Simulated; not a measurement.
# Palladium, beta-Sn type under RPBE: ground state and equation of state, part 2 of 2

What does RPBE give for palladium in the beta-Sn type structure? We relax it, solve it on a dense k-mesh, then scale the cell to 7 volumes from 88 to 112 % of the relaxed one and try a fit of the equation of state. The start is antiferromagnetic (alternate layers). The k-meshes are 13×13×9 for the relaxation; 20×20×19 for the dense run; 14×14×13 for the volumes.

DFT, RPBE, plane waves (420 eV) with PAW, scalar-relativistic. Earlier steps stand in the parts before.

### 4 Equation of state: 88 %

Input file input.yaml:

```yaml
crystal:
  lattice:
    - [-2.8187443065, 3.2082167807, 1.272337199]
    - [3.2082167807, -2.8187443065, 1.272337199]
    - [1.8134976385, 1.8134976385, -0.5590176492]
  atoms:
    - { symbol: Pd, position: [0.0079737026, 0.9920262974, 1.0], spin: 0.5 }
    - { symbol: Pd, position: [0.7420262974, 0.2579737026, 0.5], spin: -0.5 }
hamiltonian:
  xc: rpbe
  pseudopotentials:
    kind: paw
    paw:
      Pd: "pseudopotentials/Pd.paw"
basis:
  ecutwfc: 420
  fft_grid_basis: typed
kpoints:
  mp_grid: { grid: [14, 14, 13], shift: [0, 0, 0] }
magnetization:
  spin_polarized: true
scf:
  occupations: { method: fermi_dirac, width: 0.05 }
  lower_state_search: "off"
output:
  stress: true
```

On the command line:

```bash
> dft run input.yaml --threads 2 --pin off --max-ram 5120MiB --backend cpu --events-out ev --progress --plain --runs-dir out
```

Output, cut to the lines that bear on the results:

```text
Warning: RAYON_NUM_THREADS=2 ignored (pool sized by the plan → 2); use --threads N
[...]
Pseudopotentials: kind: paw
Pseudopotential: Pd, paw, valence charge 18, recommended cutoff 420 eV (normal), <dir>
Functional definition: RPBE
[...]
Crystal: 2 atoms, lattice volume = 29.125 Å³
Basis set: ecut = 420 eV, 583 PW (Γ)
Bands: 23, of which v1, the nominal top of the filled ones, is band 18 counted from 1 (17 counted from 0)
Symmetry: 2 space group operations
Space group: C2 (ITA 5), of the structure as read, at distance tolerance 3.1e-5 Å
Magnetic group: BNS 15.88 (UNI 95), of the structure as read, at distance tolerance 3.1e-5 Å
k-points: 687 of 2548 (time reversal used)
[...]
Starting moments: Σ|m| = 1 μB on 2 of 2 sites
Starting magnetic order: antiferromagnet; an inversion exchanges its spin sublattices: spin-degenerate at every k-point
[...]
SCF iter  15: F=-13960.619945 eV  HF=-13960.619945 eV  |F-HF|=3.18e-10  |Δ(HF+E_count)|=  3.27e-10  Δρ=5.62e-7 (↑4.39e-7 ↓5.62e-7)  dr2=3.87e-10  dr2_m=5.57e-12  M=0.000 μB ∫|m|=0.000 μB  ethr=1.08e-11  ⟨swp⟩=1.0  Hψ=68180  notcnv=0
WARN: the starting moments were not kept: the SCF closed with an absolute magnetisation of 1.9e-6 μB, where they sum to 1 μB in size (2 sites). That is at most 0.1 of that sum. Measured as dr2_m measures the in/out step, that magnetisation stands 1.1e-12 eV from none, at or under the [...]
SCF converged after 15 iterations
Magnetization: 0.0000 μB (18.0000 up, 18.0000 down)
Absolute magnetization: 0.0000 μB (∫|ρ↑−ρ↓|, with the PAW one-centre terms)
Spin contamination: 0.0000 ħ² per cell (⟨S²⟩ above its minimum at these occupations)
Per-site moments (μB) at R_I (Å): [(-5.1589607212764e-7, 1.073985986108048), (5.196249830913984e-7, 1.073985986108048)]
Free energy (F): -13960.619945 eV
[...]
E sigma→0 (E₀):  -13960.608505 eV
Entropy (-TS):   -0.022879 eV (-11.439 meV/atom)
Fermi energy:    20.348409 eV
[...]
--- Stress (GPa, compression-positive) ---
       25.208103       0.347770      -0.396039
        0.347770      25.208103      -0.396039
       -0.396039      -0.396039      23.114504
  P = ⅓ Tr σ = 24.5102 GPa (245.102 kbar)
```

Wall time 70 s (2 threads of Arm Neoverse V2, shared host); peak memory 0.96 GiB.

### 5 Equation of state: 92 %

Changes to input.yaml since step 4:

```diff
@@ -2,5 +2,5 @@
   lattice:
-    - [-2.8187443065, 3.2082167807, 1.272337199]
-    - [3.2082167807, -2.8187443065, 1.272337199]
-    - [1.8134976385, 1.8134976385, -0.5590176492]
+    - [-2.8608213205, 3.2561076738, 1.2913301066]
+    - [3.2561076738, -2.8608213205, 1.2913301066]
+    - [1.8405687585, 1.8405687585, -0.5673624264]
   atoms:
```

On the command line:

```bash
> dft run input.yaml --threads 2 --pin off --max-ram 5120MiB --backend cpu --events-out ev --progress --plain --runs-dir out
```

Output, cut to the lines that bear on the results:

```text
Warning: RAYON_NUM_THREADS=2 ignored (pool sized by the plan → 2); use --threads N
[...]
[... 3 set-up lines as earlier in the session ...]
[...]
Crystal: 2 atoms, lattice volume = 30.449 Å³
Basis set: ecut = 420 eV, 603 PW (Γ)
Bands: 23, of which v1, the nominal top of the filled ones, is band 18 counted from 1 (17 counted from 0)
[... 2 set-up lines as earlier in the session ...]
Magnetic group: BNS 15.88 (UNI 95), of the structure as read, at distance tolerance 3.1e-5 Å
k-points: 687 of 2548 (time reversal used)
[...]
Starting moments: Σ|m| = 1 μB on 2 of 2 sites
Starting magnetic order: antiferromagnet; an inversion exchanges its spin sublattices: spin-degenerate at every k-point
[...]
SCF iter  15: F=-13960.777870 eV  HF=-13960.777870 eV  |F-HF|=4.73e-11  |Δ(HF+E_count)|=  3.09e-11  Δρ=3.12e-7 (↑2.47e-7 ↓3.12e-7)  dr2=1.04e-10  dr2_m=6.63e-12  M=0.000 μB ∫|m|=0.000 μB  ethr=7.49e-12  ⟨swp⟩=1.0  Hψ=81830  notcnv=0
WARN: the starting moments were not kept: the SCF closed with an absolute magnetisation of 2.1e-6 μB, where they sum to 1 μB in size (2 sites). That is at most 0.1 of that sum. Measured as dr2_m measures the in/out step, that magnetisation stands 1.4e-12 eV from none, at or under the [...]
SCF converged after 15 iterations
Magnetization: 0.0000 μB (18.0000 up, 18.0000 down)
Absolute magnetization: 0.0000 μB (∫|ρ↑−ρ↓|, with the PAW one-centre terms)
Spin contamination: 0.0000 ħ² per cell (⟨S²⟩ above its minimum at these occupations)
Per-site moments (μB) at R_I (Å): [(-4.953518449424019e-7, 1.0900179913074213), (5.219577916504059e-7, 1.0900179913074213)]
Free energy (F): -13960.777870 eV
[...]
E sigma→0 (E₀):  -13960.765689 eV
Entropy (-TS):   -0.024361 eV (-12.181 meV/atom)
Fermi energy:    19.173142 eV
[...]
--- Stress (GPa, compression-positive) ---
       14.580205       0.274098      -0.248475
        0.274098      14.580205      -0.248475
       -0.248475      -0.248475      13.318449
  P = ⅓ Tr σ = 14.1596 GPa (141.596 kbar)
```

It took 69 s on 2 threads of Arm Neoverse V2, shared host; peak memory 0.99 GiB.

### 6 Equation of state: 96 %

Changes to input.yaml since step 5:

```diff
@@ -2,5 +2,5 @@
   lattice:
-    - [-2.8608213205, 3.2561076738, 1.2913301066]
-    - [3.2561076738, -2.8608213205, 1.2913301066]
-    - [1.8405687585, 1.8405687585, -0.5673624264]
+    - [-2.9016957188, 3.3026297831, 1.3097801723]
+    - [3.3026297831, -2.9016957188, 1.3097801723]
+    - [1.8668661509, 1.8668661509, -0.5754686992]
   atoms:
```

On the command line:

```bash
> dft run input.yaml --threads 2 --pin off --max-ram 5120MiB --backend cpu --events-out ev --progress --plain --runs-dir out
```

Output, cut to the lines that bear on the results:

```text
Warning: RAYON_NUM_THREADS=2 ignored (pool sized by the plan → 2); use --threads N
[...]
[... 3 set-up lines as earlier in the session ...]
[...]
Crystal: 2 atoms, lattice volume = 31.773 Å³
Basis set: ecut = 420 eV, 611 PW (Γ)
Bands: 23, of which v1, the nominal top of the filled ones, is band 18 counted from 1 (17 counted from 0)
[... 2 set-up lines as earlier in the session ...]
Magnetic group: BNS 15.88 (UNI 95), of the structure as read, at distance tolerance 3.2e-5 Å
k-points: 687 of 2548 (time reversal used)
[...]
Starting moments: Σ|m| = 1 μB on 2 of 2 sites
Starting magnetic order: antiferromagnet; an inversion exchanges its spin sublattices: spin-degenerate at every k-point
[...]
SCF iter  15: F=-13960.860482 eV  HF=-13960.860482 eV  |F-HF|=1.82e-11  |Δ(HF+E_count)|=  2.40e-10  Δρ=2.86e-7 (↑2.58e-7 ↓2.86e-7)  dr2=9.22e-11  dr2_m=8.63e-12  M=0.000 μB ∫|m|=0.000 μB  ethr=8.93e-12  ⟨swp⟩=1.0  Hψ=82308  notcnv=0
WARN: the starting moments were not kept: the SCF closed with an absolute magnetisation of 2.4e-6 μB, where they sum to 1 μB in size (2 sites). That is at most 0.1 of that sum. Measured as dr2_m measures the in/out step, that magnetisation stands 1.7e-12 eV from none, at or under the [...]
SCF converged after 15 iterations
Magnetization: 0.0000 μB (18.0000 up, 18.0000 down)
Absolute magnetization: 0.0000 μB (∫|ρ↑−ρ↓|, with the PAW one-centre terms)
Spin contamination: 0.0000 ħ² per cell (⟨S²⟩ above its minimum at these occupations)
Per-site moments (μB) at R_I (Å): [(-4.4878902115628455e-7, 1.1055917810442946), (5.355633434221281e-7, 1.1055917810442946)]
Free energy (F): -13960.860482 eV
[...]
E sigma→0 (E₀):  -13960.847516 eV
Entropy (-TS):   -0.025932 eV (-12.966 meV/atom)
Fermi energy:    18.099217 eV
[...]
--- Stress (GPa, compression-positive) ---
        6.388153       0.205550      -0.133629
        0.205550       6.388153      -0.133629
       -0.133629      -0.133629       5.764336
  P = ⅓ Tr σ = 6.1802 GPa (61.802 kbar)
```

Run time: 74 s. Hardware: 2 threads of Arm Neoverse V2, shared host; peak memory 1 GiB.

### 7 Equation of state: 100 %

Changes to input.yaml since step 6:

```diff
@@ -2,5 +2,5 @@
   lattice:
-    - [-2.9016957188, 3.3026297831, 1.3097801723]
-    - [3.3026297831, -2.9016957188, 1.3097801723]
-    - [1.8668661509, 1.8668661509, -0.5754686992]
+    - [-2.9414499153, 3.3478769096, 1.3277245962]
+    - [3.3478769096, -2.9414499153, 1.3277245962]
+    - [1.892442838, 1.892442838, -0.5833528117]
   atoms:
@@ -26 +26,5 @@
   stress: true
+  write_density: true
+  write_potential: true
+  elf: true
+  volumetric_format: npy
```

On the command line:

```bash
> dft run input.yaml --threads 2 --pin off --max-ram 5120MiB --backend cpu --events-out ev --progress --plain --runs-dir out
```

Output, cut to the lines that bear on the results:

```text
Warning: RAYON_NUM_THREADS=2 ignored (pool sized by the plan → 2); use --threads N
[...]
[... 3 set-up lines as earlier in the session ...]
[...]
Crystal: 2 atoms, lattice volume = 33.097 Å³
Basis set: ecut = 420 eV, 655 PW (Γ)
Bands: 23, of which v1, the nominal top of the filled ones, is band 18 counted from 1 (17 counted from 0)
[... 2 set-up lines as earlier in the session ...]
Magnetic group: BNS 15.88 (UNI 95), of the structure as read, at distance tolerance 3.2e-5 Å
k-points: 687 of 2548 (time reversal used)
[...]
Starting moments: Σ|m| = 1 μB on 2 of 2 sites
Starting magnetic order: antiferromagnet; an inversion exchanges its spin sublattices: spin-degenerate at every k-point
[...]
WARN: the starting moments were not kept: the SCF closed with an absolute magnetisation of 2.6e-6 μB, where they sum to 1 μB in size (2 sites). That is at most 0.1 of that sum. Measured as dr2_m measures the in/out step, that magnetisation stands 1.5e-12 eV from none, at or under the [...]
SCF converged after 15 iterations
Magnetization: -0.0000 μB (18.0000 up, 18.0000 down)
Absolute magnetization: 0.0000 μB (∫|ρ↑−ρ↓|, with the PAW one-centre terms)
Spin contamination: 0.0000 ħ² per cell (⟨S²⟩ above its minimum at these occupations)
Per-site moments (μB) at R_I (Å): [(1.1206806779561847e-7, 1.120738756085223), (-2.3781185020256883e-7, 1.120738756085223)]
Free energy (F): -13960.885073 eV
[...]
E sigma→0 (E₀):  -13960.871289 eV
Entropy (-TS):   -0.027567 eV (-13.784 meV/atom)
Fermi energy:    17.114645 eV
[...]
--- Stress (GPa, compression-positive) ---
        0.084778       0.145051      -0.044666
        0.145051       0.084778      -0.044666
       -0.044666      -0.044666      -0.050351
  P = ⅓ Tr σ = 0.0397 GPa (0.397 kbar)
--- Band table (eV; the first three rows and the last of 1374) ---
[... band rows left out ...]
[...]
```

Run time: 1.8 min. Hardware: 2 threads of Arm Neoverse V2, shared host; peak memory 1 GiB.

### 8 Equation of state: 104 %

Changes to input.yaml since step 7:

```diff
@@ -2,5 +2,5 @@
   lattice:
-    - [-2.9414499153, 3.3478769096, 1.3277245962]
-    - [3.3478769096, -2.9414499153, 1.3277245962]
-    - [1.892442838, 1.892442838, -0.5833528117]
+    - [-2.9801576425, 3.3919329738, 1.3451966604]
+    - [3.3919329738, -2.9801576425, 1.3451966604]
+    - [1.9173462576, 1.9173462576, -0.5910293869]
   atoms:
@@ -26,5 +26 @@
   stress: true
-  write_density: true
-  write_potential: true
-  elf: true
-  volumetric_format: npy
```

On the command line:

```bash
> dft run input.yaml --threads 2 --pin off --max-ram 5120MiB --backend cpu --events-out ev --progress --plain --runs-dir out
```

Output, cut to the lines that bear on the results:

```text
Warning: RAYON_NUM_THREADS=2 ignored (pool sized by the plan → 2); use --threads N
[...]
[... 3 set-up lines as earlier in the session ...]
[...]
Crystal: 2 atoms, lattice volume = 34.421 Å³
Basis set: ecut = 420 eV, 671 PW (Γ)
Bands: 23, of which v1, the nominal top of the filled ones, is band 18 counted from 1 (17 counted from 0)
[... 1 set-up line as earlier in the session ...]
Space group: C2 (ITA 5), of the structure as read, at distance tolerance 3.3e-5 Å
Magnetic group: BNS 15.88 (UNI 95), of the structure as read, at distance tolerance 3.3e-5 Å
k-points: 687 of 2548 (time reversal used)
[...]
Starting moments: Σ|m| = 1 μB on 2 of 2 sites
Starting magnetic order: antiferromagnet; an inversion exchanges its spin sublattices: spin-degenerate at every k-point
[...]
SCF iter  15: F=-13960.865093 eV  HF=-13960.865093 eV  |F-HF|=1.37e-9  |Δ(HF+E_count)|=   3.13e-9  Δρ=9.61e-7 (↑9.61e-7 ↓8.13e-7)  dr2=1.63e-9  dr2_m=1.48e-11  M=0.000 μB ∫|m|=0.000 μB  ethr=7.87e-11  ⟨swp⟩=2.0  Hψ=79482  notcnv=0
WARN: the starting moments were not kept: the SCF closed with an absolute magnetisation of 3.3e-6 μB, where they sum to 1 μB in size (2 sites). That is at most 0.1 of that sum. Measured as dr2_m measures the in/out step, that magnetisation stands 3.7e-12 eV from none, at or under the [...]
SCF converged after 15 iterations
Magnetization: 0.0000 μB (18.0000 up, 18.0000 down)
Absolute magnetization: 0.0000 μB (∫|ρ↑−ρ↓|, with the PAW one-centre terms)
Spin contamination: 0.0000 ħ² per cell (⟨S²⟩ above its minimum at these occupations)
Per-site moments (μB) at R_I (Å): [(-6.533246000307426e-7, 1.1354870100224848), (7.273361831567996e-7, 1.1354870100224848)]
Free energy (F): -13960.865093 eV
[...]
E sigma→0 (E₀):  -13960.850473 eV
Entropy (-TS):   -0.029240 eV (-14.620 meV/atom)
Fermi energy:    16.209152 eV
[...]
--- Stress (GPa, compression-positive) ---
       -4.746527       0.093288       0.024490
        0.093288      -4.746527       0.024490
        0.024490       0.024490      -4.507920
  P = ⅓ Tr σ = -4.6670 GPa (-46.670 kbar)
```

It took 76 s on 2 threads of Arm Neoverse V2, shared host; peak memory 1.1 GiB.

### 9 Equation of state: 108 %

Changes to input.yaml since step 8:

```diff
@@ -2,5 +2,5 @@
   lattice:
-    - [-2.9801576425, 3.3919329738, 1.3451966604]
-    - [3.3919329738, -2.9801576425, 1.3451966604]
-    - [1.9173462576, 1.9173462576, -0.5910293869]
+    - [-3.0178851621, 3.4348733927, 1.362226274]
+    - [3.4348733927, -3.0178851621, 1.362226274]
+    - [1.9416190401, 1.9416190401, -0.5985115659]
   atoms:
```

On the command line:

```bash
> dft run input.yaml --threads 2 --pin off --max-ram 5120MiB --backend cpu --events-out ev --progress --plain --runs-dir out
```

Output, cut to the lines that bear on the results:

```text
Warning: RAYON_NUM_THREADS=2 ignored (pool sized by the plan → 2); use --threads N
[...]
[... 3 set-up lines as earlier in the session ...]
[...]
Crystal: 2 atoms, lattice volume = 35.745 Å³
Basis set: ecut = 420 eV, 711 PW (Γ)
Bands: 23, of which v1, the nominal top of the filled ones, is band 18 counted from 1 (17 counted from 0)
[... 2 set-up lines as earlier in the session ...]
Magnetic group: BNS 15.88 (UNI 95), of the structure as read, at distance tolerance 3.3e-5 Å
k-points: 687 of 2548 (time reversal used)
[...]
Starting moments: Σ|m| = 1 μB on 2 of 2 sites
Starting magnetic order: antiferromagnet; an inversion exchanges its spin sublattices: spin-degenerate at every k-point
[...]
SCF iter  15: F=-13960.811038 eV  HF=-13960.811038 eV  |F-HF|=1.04e-9  |Δ(HF+E_count)|=  5.35e-10  Δρ=9.45e-7 (↑9.45e-7 ↓7.80e-7)  dr2=1.81e-9  dr2_m=5.84e-12  M=0.000 μB ∫|m|=0.000 μB  ethr=9.20e-11  ⟨swp⟩=2.0  Hψ=81857  notcnv=0
WARN: the starting moments were not kept: the SCF closed with an absolute magnetisation of 2.7e-6 μB, where they sum to 1 μB in size (2 sites). That is at most 0.1 of that sum. Measured as dr2_m measures the in/out step, that magnetisation stands 3.1e-12 eV from none, at or under the [...]
SCF converged after 15 iterations
Magnetization: 0.0000 μB (18.0000 up, 18.0000 down)
Absolute magnetization: 0.0000 μB (∫|ρ↑−ρ↓|, with the PAW one-centre terms)
Spin contamination: 0.0000 ħ² per cell (⟨S²⟩ above its minimum at these occupations)
Per-site moments (μB) at R_I (Å): [(-1.125633487356685e-6, 1.1498617892582954), (1.3724664394708892e-6, 1.1498617892582954)]
Free energy (F): -13960.811038 eV
[...]
E sigma→0 (E₀):  -13960.795571 eV
Entropy (-TS):   -0.030935 eV (-15.467 meV/atom)
Fermi energy:    15.373884 eV
[...]
--- Stress (GPa, compression-positive) ---
       -8.427755       0.049334       0.078287
        0.049334      -8.427755       0.078287
        0.078287       0.078287      -7.902758
  P = ⅓ Tr σ = -8.2528 GPa (-82.528 kbar)
```

It took 71 s on 2 threads of Arm Neoverse V2, shared host; peak memory 1.1 GiB.

### 10 Equation of state: 112 %

Changes to input.yaml since step 9:

```diff
@@ -2,5 +2,5 @@
   lattice:
-    - [-3.0178851621, 3.4348733927, 1.362226274]
-    - [3.4348733927, -3.0178851621, 1.362226274]
-    - [1.9416190401, 1.9416190401, -0.5985115659]
+    - [-3.0546922672, 3.4767662214, 1.378840427]
+    - [3.4767662214, -3.0546922672, 1.378840427]
+    - [1.9652996549, 1.9652996549, -0.6058112068]
   atoms:
```

On the command line:

```bash
> dft run input.yaml --threads 2 --pin off --max-ram 5120MiB --backend cpu --events-out ev --progress --plain --runs-dir out
```

Output, cut to the lines that bear on the results:

```text
Warning: RAYON_NUM_THREADS=2 ignored (pool sized by the plan → 2); use --threads N
[...]
[... 3 set-up lines as earlier in the session ...]
[...]
Crystal: 2 atoms, lattice volume = 37.068 Å³
Basis set: ecut = 420 eV, 735 PW (Γ)
Bands: 23, of which v1, the nominal top of the filled ones, is band 18 counted from 1 (17 counted from 0)
[... 2 set-up lines as earlier in the session ...]
Magnetic group: BNS 15.88 (UNI 95), of the structure as read, at distance tolerance 3.3e-5 Å
k-points: 687 of 2548 (time reversal used)
[...]
Starting moments: Σ|m| = 1 μB on 2 of 2 sites
Starting magnetic order: antiferromagnet; an inversion exchanges its spin sublattices: spin-degenerate at every k-point
[...]
SCF iter  15: F=-13960.731129 eV  HF=-13960.731129 eV  |F-HF|=5.64e-11  |Δ(HF+E_count)|=   1.89e-9  Δρ=4.99e-7 (↑4.89e-7 ↓4.99e-7)  dr2=4.53e-10  dr2_m=1.61e-11  M=-0.000 μB ∫|m|=0.000 μB  ethr=3.73e-11  ⟨swp⟩=1.8  Hψ=83721  notcnv=0
WARN: the starting moments were not kept: the SCF closed with an absolute magnetisation of 3.4e-6 μB, where they sum to 1 μB in size (2 sites). That is at most 0.1 of that sum. Measured as dr2_m measures the in/out step, that magnetisation stands 4.3e-12 eV from none, at or under the [...]
SCF converged after 15 iterations
Magnetization: -0.0000 μB (18.0000 up, 18.0000 down)
Absolute magnetization: 0.0000 μB (∫|ρ↑−ρ↓|, with the PAW one-centre terms)
Spin contamination: 0.0000 ħ² per cell (⟨S²⟩ above its minimum at these occupations)
Per-site moments (μB) at R_I (Å): [(-9.971825279048163e-7, 1.163885876200473), (-1.9138552248646362e-7, 1.163885876200473)]
Free energy (F): -13960.731129 eV
[...]
E sigma→0 (E₀):  -13960.714808 eV
Entropy (-TS):   -0.032643 eV (-16.321 meV/atom)
Fermi energy:    14.601208 eV
[...]
--- Stress (GPa, compression-positive) ---
      -11.208445       0.011475       0.120220
        0.011475     -11.208445       0.120220
        0.120220       0.120220     -10.466100
  P = ⅓ Tr σ = -10.9610 GPa (-109.610 kbar)
```

Run time: 75 s. Hardware: 2 threads of Arm Neoverse V2, shared host; peak memory 1.1 GiB.

### 11 The equation of state

The cell was scaled evenly, with its shape and the fractional positions fixed.

```csv
V (Å³/atom),E − E₀ (meV/atom),P from the stress (GPa),P from the fit (GPa)
14.563,131.4,24.51,24.46
15.225,52.8,14.16,14.06
15.886,11.9,6.18,6.08
16.548,0.0,0.04,-0.06
17.210,10.4,-4.67,-4.76
17.872,37.8,-8.25,-8.36
18.534,78.2,-10.96,-11.08
```

Fit (Birch-Murnaghan, third order): V₀ = 16.541 Å³/atom, B₀ = 134 GPa, B₀′ = 5.6, largest residual 0.03 meV/atom.

Fit and stress differ a little: one follows E(σ → 0), the other the smeared free energy.

### 12 What came out

What follows sums up all 2 parts.

```
                      quantity                                  value
space group (spins left aside)                          Cmcm (No. 63)
             conventional cell  a = 2.717 Å, b = 8.894 Å, c = 2.739 Å
                        volume                         16.548 Å³/atom
             shortest distance                                2.717 Å
               gap on the mesh           none (levels filled in part)
                magnetic state                           non-magnetic
               relative to fcc                          +139 meV/atom
                   V₀, B₀, B₀′           16.541 Å³/atom, 134 GPa, 5.6
```

In words: From the guessed start the volume grew by 7.1 % in 29 steps. The cell has left its prototype: it ends as Cmcm. What follows belongs to that structure, not to the type named at the start. The mesh has less symmetry than the lattice, which may have let the distortion in. It lies 139 meV/atom above the element's reference form at the same level (fcc, from a run of its own). The starting moments do not survive. No gap shows: it is a metal or semimetal at this level. The fitted modulus is 134 GPa; letting shape and positions relax at each volume could only lower it.
